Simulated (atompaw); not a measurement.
# Se: generating and testing a PAW (atompaw) potential

Do these settings give a usable potential? It is generated, then checked for scattering, ghosts and hardness.

Method: atompaw 4.2.0.5, PBE, scalar-relativistic.

### Step 1. Starting point

Typed settings, in words:

```
element                 : selenium (Se, Z = 34)
type                    : PAW
frozen core             : [Ar]
valence charge          : 16
reference configuration : 3d10 4s2 4p4
partial waves           : 4s (bound): rc 1.50 bohr; 4s channel at 1.15 Ry: rc 1.80 bohr; 4p (bound): rc 1.80 bohr; 4p channel at 4.3 Ry: rc 1.80 bohr; 3d (bound): rc 1.20 bohr; 3d channel at -2.9 Ry: rc 1.20 bohr
local potential         : bessel scheme, radius 1.50 bohr
core correction         : smooth core density matched at 1.70 bohr
augmentation charge     : sinc compensation charge, radius 1.65 bohr; PAW radius 1.80 bohr; waves and projectors: custom polynom vanderbiltortho
```

An earlier all-electron run gives the scale for the radii.

All-electron outer shells of the reference configuration (PBE, scalar-relativistic, ld1.x):

```json
{"shell": "3s", "level (eV)": "-213.51", "outermost node (bohr)": "0.24", "outermost maximum (bohr)": "0.50"}
{"shell": "3p", "level (eV)": "-152.98", "outermost node (bohr)": "0.21", "outermost maximum (bohr)": "0.50"}
{"shell": "3d", "level (eV)": "-53.12", "outermost node (bohr)": "–", "outermost maximum (bohr)": "0.45"}
{"shell": "4s", "level (eV)": "-17.29", "outermost node (bohr)": "0.70", "outermost maximum (bohr)": "1.51"}
{"shell": "4p", "level (eV)": "-6.51", "outermost node (bohr)": "0.74", "outermost maximum (bohr)": "1.82"}
```

### Step 2. Generation

Input file Se.input:

```
Se 34
GGA-PBE scalarrelativistic loggrid 1500 logderivrange -6 5 276
4 4 3 0 0 0
4 1 4
0 0 0
c
c
c
v
c
c
v
v
2
1.80 1.65 1.50 1.70
y
1.15
n
y
4.3
n
y
-2.9
n
custom polynom vanderbiltortho sinc
bessel
1.50
1.80
1.80
1.80
1.20
1.20
PWSCFOUT
UPFDX 0.0125d0 UPFXMIN -7.d0 UPFZMESH 34.d0
END
```

Launch:

```console
atompaw < Se.input > Se.log
```

What the program wrote to the file Se (summary file):

```text
 Completed calculations for Se (AE)

 Exchange-correlation type: GGA, Perdew-Burke-Ernzerhof

 Radial integration grid is logarithmic 
 r0 =   2.4881001E-04 h =   8.4595402E-03   n =      1500 rmax =   8.0000000E+01

 Scalar relativistic calculation

 AEatom converged in  43 iterations
   nz     =  34.00
   delta  =       3.205050692312E-16

 All Electron Orbital energies:         
  n  l      occupancy      energy
  1  0      2.0000000E+00 -9.1911085E+02
  2  0      2.0000000E+00 -1.1812693E+02
  3  0      2.0000000E+00 -1.5692922E+01
  4  0      2.0000000E+00 -1.2706009E+00
  2  1      6.0000000E+00 -1.0389866E+02
  3  1      6.0000000E+00 -1.1243822E+01
  4  1      4.0000000E+00 -4.7858400E-01
  3  2      1.0000000E+01 -3.9046079E+00

 Total energy
   Total                    :    -4859.92702263405772

 ---
 Completed calculations for Se (SC)

 Exchange-correlation type: GGA, Perdew-Burke-Ernzerhof

 Radial integration grid is logarithmic 
 r0 =   2.4881001E-04 h =   8.4595402E-03   n =      1500 rmax =   8.0000000E+01

 Scalar relativistic calculation

 SCatom converged in   2 iterations
   nz     =  34.00
   delta  =       6.858168891441E-17

 Valence Electron Orbital energies:         
  n  l      occupancy      energy
   4  0      2.0000000E+00 -1.2706009E+00
   4  1      4.0000000E+00 -4.7858400E-01
   3  2      1.0000000E+01 -3.9046079E+00

 Total energy
   Total                    :    -4859.92702263303090
   Valence                  :     -401.55360529410132

 PAW parameters: 
       lmax =            2
         rc =    1.8076327383264899     
        irc =         1052
   rc_shape =    1.6609845969866364     
    rc_vloc =    1.5006225717043209     
    rc_core =    1.7036839427216655     
   Vloc: truncated form - Vps(r)=A.sin(qr)/r for r<rc
   Projector type: polynomial pseudization + Vanderbilt ortho.
   Sinc^2 compensation charge shape zeroed at   1.6610E+00

 Number of basis functions     6
 No.   n  nodes  l      Energy         Cp coeff         Occ
  1    4    3    0   -0.1270601E+01 -0.6764850E+01  0.2000000E+01
  2  999    4    0    0.1150000E+01 -0.6370791E-01  0.0000000E+00
  3    4    2    1   -0.4785840E+00  0.6102840E+02  0.4000000E+01
  4  999    3    1    0.4300000E+01  0.1913731E+00  0.0000000E+00
  5    3    0    2   -0.3904608E+01 -0.1922604E+02  0.1000000E+02
  6  999    1    2   -0.2900000E+01 -0.4617752E+02  0.0000000E+00

 Eigenvalues of overlap operator (in the basis of projectors):
    1        5.79546458E-03
    2        1.72877395E-02
    3        3.96716632E+00
    4        1.17596960E+01
    5        3.58035433E+01
    6        3.92851177E+02

 Orbital leakage outside PAW augmentation regions
   orb  is_core?  %out_of_sphere
   1 0    T           0.00
   2 0    T           0.00
   3 0    T           0.01
   4 0    F          43.67
   2 1    T           0.00
   3 1    T           0.04
   4 1    F          66.19
   3 2    F           0.55

 Summary of PAW energies
   Total valence energy     :   -401.55362571174334
   Smooth energy            :     73.20475092430603
   One center               :   -474.75837663604938
   Smooth kinetic           :     55.31886634343233
   Vloc energy              :      9.53365913667636
   Smooth exch-corr         :     -9.41326983162795
   One-center xc            :   -166.18936725647478
```

Wall time 9 s (1 thread of AMD EPYC 7R43, shared host).

Partial waves on a coarse radial grid (AE all-electron, PS pseudo):

```csv
r (bohr),3d AE,3d PS,4s AE,4s PS
0.069,0.0963,0.0018,0.0715,0.0025
0.138,0.3981,0.0141,0.2486,0.0072
0.208,0.7416,0.0461,0.0853,0.0160
0.277,1.0060,0.1020,-0.1572,0.0305
0.346,1.1696,0.1827,-0.3321,0.0522
0.415,1.2422,0.2839,-0.4014,0.0820
0.485,1.2456,0.3987,-0.3770,0.1209
0.554,1.2026,0.5121,-0.2878,0.1678
0.623,1.1322,0.6130,-0.1613,0.2224
0.692,1.0471,0.6902,-0.0182,0.2837
0.762,0.9547,0.7357,0.1287,0.3509
0.831,0.8634,0.7453,0.2659,0.4202
0.900,0.7752,0.7222,0.3899,0.4901
0.969,0.6922,0.6741,0.4982,0.5583
1.038,0.6155,0.6116,0.5896,0.6225
1.108,0.5444,0.5441,0.6655,0.6812
1.177,0.4812,0.4812,0.7246,0.7310
1.246,0.4243,0.4243,0.7695,0.7716
1.315,0.3737,0.3737,0.8016,0.8021
1.385,0.3281,0.3281,0.8227,0.8228
1.454,0.2882,0.2882,0.8337,0.8337
1.523,0.2529,0.2529,0.8362,0.8362
1.592,0.2218,0.2218,0.8316,0.8316
1.662,0.1939,0.1939,0.8207,0.8207
1.731,0.1698,0.1698,0.8051,0.8051
1.800,0.1486,0.1486,0.7854,0.7854
```

### Step 3. Logarithmic derivatives

Taken from the files of the generation run. The phase is arctan(r·u′/u) with u = r·R, unwrapped, with energies in Ry. A pole is an energy at which the radial function vanishes at the test radius. The pseudo phase is shifted by a multiple of π to meet the all-electron one at the reference energy. Levels narrower than the energy grid can be missing from the poles. The last column is the largest difference on the grid between −1 and +1 Ry.

| channel | radius (bohr) | reference (Ry) | poles AE | poles PS | window around the reference with phases within 0.05 rad (Ry) | largest difference near zero (rad) |
| --- | --- | --- | --- | --- | --- | --- |
| s | 1.81 | -1.27 | 2.06 | 2.06 | the whole range | 0.000 |
| p | 1.81 | -0.48 | 3.86 | 3.86 | the whole range | 0.000 |
| d | 1.81 | -3.90 | -3.82 | -3.82 | below 1.8 | 0.012 |

Phases (rad) along the scan:

```csv
E (Ry),d AE,d PS,s AE,s PS
-6.00,1.334,1.334,1.276,1.276
-5.52,1.320,1.320,1.254,1.253
-5.04,1.298,1.298,1.226,1.225
-4.56,1.256,1.256,1.189,1.189
-4.08,0.937,0.937,1.141,1.140
-3.60,-1.729,-1.729,1.071,1.071
-3.12,-1.807,-1.807,0.966,0.965
-2.64,-1.844,-1.844,0.788,0.788
-2.16,-1.875,-1.875,0.462,0.461
-1.68,-1.908,-1.908,-0.105,-0.106
-1.20,-1.947,-1.946,-0.701,-0.701
-0.72,-1.995,-1.995,-1.061,-1.061
-0.24,-2.060,-2.059,-1.255,-1.255
0.24,-2.152,-2.149,-1.370,-1.370
0.72,-2.292,-2.284,-1.446,-1.446
1.20,-2.521,-2.502,-1.501,-1.501
1.68,-2.904,-2.860,-1.543,-1.543
2.16,-3.428,-3.360,-1.577,-1.577
2.64,-3.885,-3.819,-1.607,-1.607
3.12,-4.171,-4.119,-1.634,-1.634
3.60,-4.343,-4.301,-1.659,-1.660
4.08,-4.453,-4.417,-1.683,-1.686
4.56,-4.529,-4.496,-1.709,-1.713
```

### Step 4. Cutoff and ghost test in a Bessel basis

A separate test, outside the generator: the pseudo-atom's Hamiltonian at the reference potential is diagonalised in spherical Bessel functions j_l(qr) that vanish at 20 bohr, with q² up to the cutoff.

All-electron valence levels (Ry): 4s -1.2706, 4p -0.4786, 3d -3.9046. The lowest levels of each channel (Ry) by cutoff; the last column sums, over occupied levels, occupation times the distance from the level at 400 Ry. A positive value at high cutoff is not a bound level.

```csv
cutoff (Ry),s #1,p #1,d #1,f #1,Σ f·Δε (mRy)
8,-1.2441,-0.4753,0.0645,0.1155,39757.3
21,-1.2680,-0.4783,-0.9052,0.1155,30000.9
45,-1.2704,-0.4786,-3.7565,0.1155,1481.6
70,-1.2706,-0.4786,-3.8996,0.1155,50.1
120,-1.2706,-0.4786,-3.9041,0.1155,4.9
180,-1.2706,-0.4786,-3.9045,0.1155,1.0
230,-1.2706,-0.4786,-3.9046,0.1155,0.4
400,-1.2706,-0.4786,-3.9046,0.1155,0.0
```

The sum stays within 10 mRy from 120 Ry and within 1 mRy from 180 Ry. The sum leaves out empty levels, which can need more. Ghost test: no level below the all-electron spectrum of its channel (s, p, d, f tested).

### Step 5. What came out

```
                                                quantity                     value
               cutoffs for 10 and 1 mRy, occupied levels         120 Ry and 180 Ry
                                            bound ghosts                none found
largest phase difference near zero energy, channels read                 0.012 rad
         lowest eigenvalue of the overlap (Bessel basis)                 0.044 (s)
        share of valence orbitals outside the PAW sphere  4s 44 %, 4p 66 %, 3d 1 %
                                                UPF file                   written
```

In words: It counts as hard, with 120 Ry needed at the looser tolerance. The slowest occupied level is 3d: taken alone it needs 120 Ry to come within 1 mRy, against 30 Ry for 4s. It is free of bound ghosts as far as tested. Near zero energy the phases of the channels with partial waves agree within 0.012 rad.
